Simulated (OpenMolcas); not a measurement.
# [CoH6O3F3]− (mer-[CoF3(H2O)3]-): a chain of runs, part 2 of 2

OpenMolcas 26.06.

### 4 A single-point energy at SC-NEVPT2(7,5)/ANO-RCC-VDZ (DKH2, RICD fitting, pt2 variant SC-NEVPT2) (run 10)

step10.inp

```
* CoF3H6O3 NEVPT2

&GATEWAY
  Coord
  13
  angstrom
  Co       0.265590       0.079160      -0.043890
  F        0.231240       0.085940       1.799660
  F        0.172450      -0.007300      -1.883930
  F        2.152820       0.119930      -0.069140
  O       -1.809950       0.057470      -0.014090
  H       -2.148670      -0.381080       0.777220
  H       -2.170890      -0.395780      -0.786830
  O        0.203010       2.490540      -0.025410
  H        0.838100       2.714100      -0.715190
  H        0.640150       2.649460       0.818890
  O        0.177740      -2.354630       0.030280
  H        0.694320      -2.508220       0.829500
  H        0.754080      -2.549590      -0.717060
  Basis = ANO-RCC-VDZ
  Group = NoSym
  RICD

&SEWARD

&RASSCF
  FileOrb = $CurrDir/step2.RasOrb
  Spin = 2
  Nactel = 7 0 0
  Inactive = 39
  Ras2 = 5
  OrbListing = NoCore

&CASPT2
  SC-NEVPT2
```

Command:

```
$ export MOLCAS_MEM=1860
$ pymolcas step10.inp > step10.log
```

Standard output, cut to the lines that bear on the results:

```text
--- Start Module: gateway ---
[...]
--- Stop Module: gateway /rc=_RC_ALL_IS_WELL_ ---
[...]
      Basis functions           93
[...]
--- Start Module: rasscf ---
[...]
      Number of active orbitals                  5
[...]
      Spin quantum number                      0.5
[...]
      Active orbitals                            5
[...]
      Number of CSFs                            40
[...]
      Number of root(s) required                 1
[...]
      Convergence after 14 iterations
[...]
      printout of CI-coefficients larger than  0.05 for root  1
      energy=   -1918.885501
      conf/sym  11111     Coeff  Weight
             1  222u0  -0.97198 0.94474
            15  2202u   0.06007 0.00361
            16  220u2  -0.12105 0.01465
            21  2022u  -0.07181 0.00516
            22  202u2  -0.11264 0.01269
            26  022u2  -0.11006 0.01211
[...]
      Natural orbitals and occupation numbers for root  1
      sym 1:   1.968668   1.957332   1.956501   1.015806   0.101692
      ************************************************************************************************************************
      *                                                    Final results                                                     *
[...]
::    RASSCF root number  1 Total energy:  -1918.88550087
[...]
      Total electronic charge=   85.000000
      Total            charge=   -1.000000
[...]
      Dipole Moment (debye):
      Origin of the operator (angstrom)=    0.2351    0.0651   -0.0320
                   X= -4.3620E+00               Y= -1.9143E+00               Z=  6.6029E-01           Total=  4.8091E+00
      Center of Charge (angstrom)
[...]
--- Stop Module: rasscf /rc=_RC_ALL_IS_WELL_ ---
[...]
--- Start Module: caspt2 ---
[...]
      E2 (Variational):          -1.0317074920
[...]
      E2 (Variational):          -1.0316855400
      Total energy:           -1919.9171864080
[...]
      Reference weight:           0.77056
[...]
::    SC-NEVPT2 Root  1     Total energy:  -1919.91718641
[...]
--- Stop Module: caspt2 /rc=_RC_ALL_IS_WELL_ ---
[...]
```

Run time: 6.9 s. Hardware: 1 thread of Intel Xeon 6975P-C (Granite Rapids), shared host; peak memory 0.16 GiB.

### 5 All runs side by side

```tsv
run	level	integral approximation	task	partner	energy (Eh)	wall time
1	ROHF/ANO-RCC-MB (DKH2)	none	energy	base	-1918.491746	12 s
2	CASSCF(7,5)/ANO-RCC-VDZ (DKH2, RICD fitting, 10 states averaged)	RICD	excited	base	-1918.884025	20 s
3	CASSCF(7,5)/ANO-RCC-VDZ (DKH2, RICD fitting, multiplet size 2, 10 states averaged)	RICD	magnetism	base	-1918.884025	8.1 s
4	CASPT2[IPEA 0](7,5)/ANO-RCC-VDZ (DKH2, RICD fitting, ipea shift 0 Eh, multiplet size 2, pt2 variant MS, 10 states averaged)	RICD	magnetism	base	-1919.942686	25 s
5	SC-NEVPT2(7,5)/ANO-RCC-VDZ (DKH2, RICD fitting, pt2 variant QD-SC-NEVPT2, 10 states averaged)	RICD	excited	base	-1919.918114	16 s
6	MC-PDFT[tOPBE](7,5)/ANO-RCC-VDZ (DKH2, RICD fitting, 10 states averaged)	RICD	excited	base	-1922.695577	19 s
7	CASPT2[IPEA 0](7,5)/ANO-RCC-VDZ (DKH2, RICD fitting, ipea shift 0 Eh, pt2 variant SS)	RICD	energy	other spin	-1919.984848	8.4 s
8	SC-NEVPT2(7,5)/ANO-RCC-VDZ (DKH2, RICD fitting, pt2 variant SC-NEVPT2)	RICD	energy	other spin	-1919.948241	7.2 s
9	CASPT2[IPEA 0](7,5)/ANO-RCC-VDZ (DKH2, RICD fitting, ipea shift 0 Eh, pt2 variant SS)	RICD	energy	base	-1919.941778	8.1 s
10	SC-NEVPT2(7,5)/ANO-RCC-VDZ (DKH2, RICD fitting, pt2 variant SC-NEVPT2)	RICD	energy	base	-1919.917186	6.9 s
```

### 6 What came out

The summary covers parts 1 to 2.

| quantity | value |
| --- | --- |
| run 10, SC-NEVPT2(7,5)/ANO-RCC-VDZ: total energy | -1919.91719 Eh |
| vertical energy of the quartet above the doublet, CASPT2[IPEA 0](7,5)/ANO-RCC-VDZ | -1.172 eV |
| vertical energy of the quartet above the doublet, SC-NEVPT2(7,5)/ANO-RCC-VDZ | -0.845 eV |

In words: At CASPT2[IPEA 0](7,5)/ANO-RCC-VDZ: at this shape the quartet lies 1.17 eV (27 kcal/mol) below the doublet. At SC-NEVPT2(7,5)/ANO-RCC-VDZ: at this shape the quartet lies 0.85 eV (19.5 kcal/mol) below the doublet. In run 1 the basis is minimal, so the values are rough. All runs together took 2.2 min, the longest 25 s.
